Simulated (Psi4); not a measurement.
# CH4Se (SMILES C[SeH]) at B2PLYP/def2-SVPD (density fitting for correlation)

Aim: the vertical ionisation energy of CH4Se at B2PLYP/def2-SVPD (density fitting for correlation), from 2 runs. 

Program for the calculation: Psi4 1.11.

## 1. Starting point

CH4Se has 6 atoms, charge 0, and is taken as a singlet. As SMILES, `C[SeH]`. The shape is that of a PBE0-D4/def2-TZVP optimisation.

Bond lengths: C1–Se2 1.949 Å, C1–H3 1.087 Å, C1–H4 1.089 Å, C1–H5 1.088 Å, Se2–H6 1.468 Å. Angles: C1–Se2–H6 95.4°, Se2–C1–H3 110.6°, Se2–C1–H4 106.0°, Se2–C1–H5 110.6°, H3–C1–H4 109.3°, H3–C1–H5 110.9°, H4–C1–H5 109.3°.

## 2. The energy at B2PLYP/def2-SVPD (density fitting for correlation)

File input.json:

```json
{
 "schema_name": "qcschema_input",
 "schema_version": 1,
 "molecule": {
  "schema_name": "qcschema_molecule",
  "schema_version": 2,
  "symbols": ["C", "Se", "H", "H", "H", "H"],
  "geometry": [-0.25397919, -0.66801819, -0.74417415, 1.61439303, 0.48528167, 2.21230237, -2.26370292, -0.78083483, -0.33032413, 0.4609042, -2.55113027, -1.16633896, 0.09694295, 0.56767373, -2.34836266, 0.34544194, 2.94721686, 2.37689752],
  "molecular_charge": 0,
  "molecular_multiplicity": 1,
  "fix_symmetry": "c1",
  "fix_com": true,
  "fix_orientation": true
 },
 "driver": "energy",
 "model": {
  "method": "b2plyp",
  "basis": "def2-SVPD"
 },
 "keywords": {
  "reference": "rks",
  "puream": true,
  "e_convergence": 1e-09,
  "d_convergence": 1e-08,
  "scf_type": "pk",
  "dft_radial_points": 99,
  "dft_spherical_points": 590,
  "num_frozen_docc": 10
 }
}
```

Launch:

```console
$ psi4 --qcschema input.json -n 1 --memory 1600MB
```

stdout:

```text
[...]
  Running in c1 symmetry.
[...]
  Nuclear repulsion =  100.472744672815082
[...]
  Multiplicity = 1
[...]
  Nalpha       = 22
  Nbeta        = 22
[...]
    Number of basis functions: 93
[...]
   @RKS iter   1: -2440.56356121844192   -2.33870e+00   1.91024e-02 DIIS/ADIIS
[...]
   @RKS iter  11: -2441.16745233583333   -3.18323e-12   1.81540e-09 DIIS
[...]
    Orbital Energies [Eh]
    ---------------------
    Doubly Occupied:
       1A   -456.745502     2A    -59.113702     3A    -52.993379
       4A    -52.992483     5A    -52.990649     6A    -10.655851
       7A     -8.261086     8A     -6.122133     9A     -6.118456
      10A     -6.110592    11A     -2.325170    12A     -2.324053
      13A     -2.316584    14A     -2.313288    15A     -2.312121
      16A     -0.859579    17A     -0.724233    18A     -0.508201
      19A     -0.498869    20A     -0.434498    21A     -0.376409
      22A     -0.274468
[...]
  @RKS Final Energy: -2441.16745233583333
   => Energetics <=
    Nuclear Repulsion Energy =            100.4727446728150824
    One-Electron Energy =               -3596.9953534737542213
    Two-Electron Energy =                1100.0777329731381542
    DFT Exchange-Correlation Energy =     -44.7225765080323612
    Empirical Dispersion Energy =           0.0000000000000000
    VV10 Nonlocal Energy =                  0.0000000000000000
    Total Energy =                      -2441.1674523358333317
[...]
 Multipole Moments:
 ------------------------------------------------------------------------------------
     Multipole            Electronic (a.u.)      Nuclear  (a.u.)        Total (a.u.)
 ------------------------------------------------------------------------------------
 L = 1.  Multiply by 2.5417464519 to convert [e a0] to [Debye]
 Dipole X            :        -52.3783329           52.0050740           -0.3732589
 Dipole Y            :        -12.6767645           12.6743931           -0.0023714
 Dipole Z            :        -69.7230678           69.2851075           -0.4379604
 Magnitude           :                                                    0.5754451
[...]
```

The result, in JSON:

```text
{
 "driver": "energy",
 "model": {
  "method": "b2plyp",
  "basis": "def2-SVPD"
 },
 "success": true,
 "return_result": -2441.298754884315,
 "properties": {
  "calcinfo_nbasis": 93,
  "calcinfo_nmo": 93,
  "calcinfo_nalpha": 22,
  "calcinfo_nbeta": 22,
  "calcinfo_natom": 6,
  "nuclear_repulsion_energy": 100.47274467281508,
  "return_energy": -2441.298754884315,
  "scf_one_electron_energy": -3596.995353473754,
  "scf_two_electron_energy": 1100.0777329731382,
  "scf_xc_energy": -44.72257650803236,
  "scf_dipole_moment": [-0.37325888695956166, -0.0023713721708311652, -0.4379603534496681],
  "scf_total_energy": -2441.1674523358333,
  "scf_iterations": 11
 }
}
```

Run time: 17 s. Hardware: 1 thread of Intel Xeon Platinum 8259CL at 2.50GHz (Skylake/Cascade Lake), shared host; peak memory 0.78 GiB.

## 3. The doublet cation

File run_ase.py:

```python
import numpy as np
from ase.calculators.psi4 import Psi4
from ase import Atoms

atoms = Atoms(['C', 'Se', 'H', 'H', 'H', 'H'], positions=[
    [-0.134400, -0.353500, -0.393800],
    [0.854300, 0.256800, 1.170700],
    [-1.197900, -0.413200, -0.174800],
    [0.243900, -1.350000, -0.617200],
    [0.051300, 0.300400, -1.242700],
    [0.182800, 1.559600, 1.257800],
])
calc = Psi4(atoms=atoms, method='b2plyp', basis='def2-SVPD', memory='1600MB', num_threads=1, charge=1, multiplicity=2, label='ch4se', reference='uks')
calc.psi4.set_options({'puream': True, 'e_convergence': 1e-09, 'd_convergence': 1e-08, 'scf_type': 'pk', 'dft_radial_points': 99, 'dft_spherical_points': 590, 'num_frozen_docc': 10, 'maxiter': 200})
atoms.calc = calc

print(f'energy: {atoms.get_potential_energy():.6f} eV')
```

Launch:

```console
$ python run_ase.py
```

ch4se.dat:

```text
[...]
  Running in c1 symmetry.
[...]
  Nuclear repulsion =  100.472744601353170
[...]
  Multiplicity = 2
[...]
  Nalpha       = 22
  Nbeta        = 21
[...]
    Number of basis functions: 93
[...]
   @UKS iter   1: -2440.40077679489104   -2.17592e+00   1.79316e-02 DIIS/ADIIS
[...]
   @UKS iter  13: -2440.84945202757399   -1.81899e-12   4.19309e-09 DIIS
[...]
   @S^2 Observed:                7.558602572E-01
[...]
    Orbital Energies [Eh]
    ---------------------
    Alpha Occupied:
       1A   -457.079982     2A    -59.446079     3A    -53.328035
       4A    -53.324317     5A    -53.323329     6A    -10.889439
       7A     -8.595027     8A     -6.458242     9A     -6.449533
      10A     -6.445591    11A     -2.655753    12A     -2.654559
      13A     -2.651112    14A     -2.648224    15A     -2.646426
      16A     -1.147457    17A     -0.992215    18A     -0.755881
      19A     -0.738223    20A     -0.689147    21A     -0.654868
      22A     -0.609370
    Alpha Virtual:
      23A     -0.194002    24A     -0.165884    25A     -0.117092
[...]
  @UKS Final Energy: -2440.84945202757399
   => Energetics <=
    Nuclear Repulsion Energy =            100.4727446013531704
    One-Electron Energy =               -3583.6077424673767382
    Two-Electron Energy =                1086.8681230866411624
    DFT Exchange-Correlation Energy =     -44.5825772481911713
    Empirical Dispersion Energy =           0.0000000000000000
    VV10 Nonlocal Energy =                  0.0000000000000000
    Total Energy =                      -2440.8494520275735340
[...]
 Multipole Moments:
 ------------------------------------------------------------------------------------
     Multipole            Electronic (a.u.)      Nuclear  (a.u.)        Total (a.u.)
 ------------------------------------------------------------------------------------
 L = 1.  Multiply by 2.5417464519 to convert [e a0] to [Debye]
 Dipole X            :          4.5814285           -5.1333373           -0.5519089
 Dipole Y            :          1.6376098           -1.5188120            0.1187978
 Dipole Z            :          6.4525784           -7.0183588           -0.5657805
 Magnitude           :                                                    0.7992646
[...]
```

On the terminal:

```text
energy: -66422.187194 eV
```

Wall time 31 s (1 thread of Intel Xeon Platinum 8259CL at 2.50GHz (Skylake/Cascade Lake), shared host); peak memory 0.82 GiB.

## 4. Outcome

At B2PLYP/def2-SVPD (density fitting for correlation), 10 core orbitals frozen:

| quantity | value |
| --- | --- |
| singlet CH4Se: total energy | -2441.29875 Eh |
| singlet CH4Se: HOMO energy (SCF part's orbitals) | -7.47 eV |
| singlet CH4Se: LUMO energy (SCF part's orbitals) | 0.71 eV |
| singlet CH4Se: HOMO–LUMO gap (SCF part's orbitals) | 8.18 eV |
| doublet cation: total energy | -2440.97038 Eh |
| doublet cation: HOMO energy (SCF part's orbitals) (highest over α and β) | -16.58 eV |
| doublet cation: LUMO energy (SCF part's orbitals) (lowest over α and β) | -9.88 eV |
| doublet cation: ⟨S²⟩ | 0.756 |
| vertical ionisation energy (to the doublet cation) | 8.936 eV |

What this shows: The vertical ionisation energy comes to 8.94 eV (206 kcal/mol). −ε(HOMO) before ionisation, 7.47 eV, is 1.47 eV below this ionisation energy.
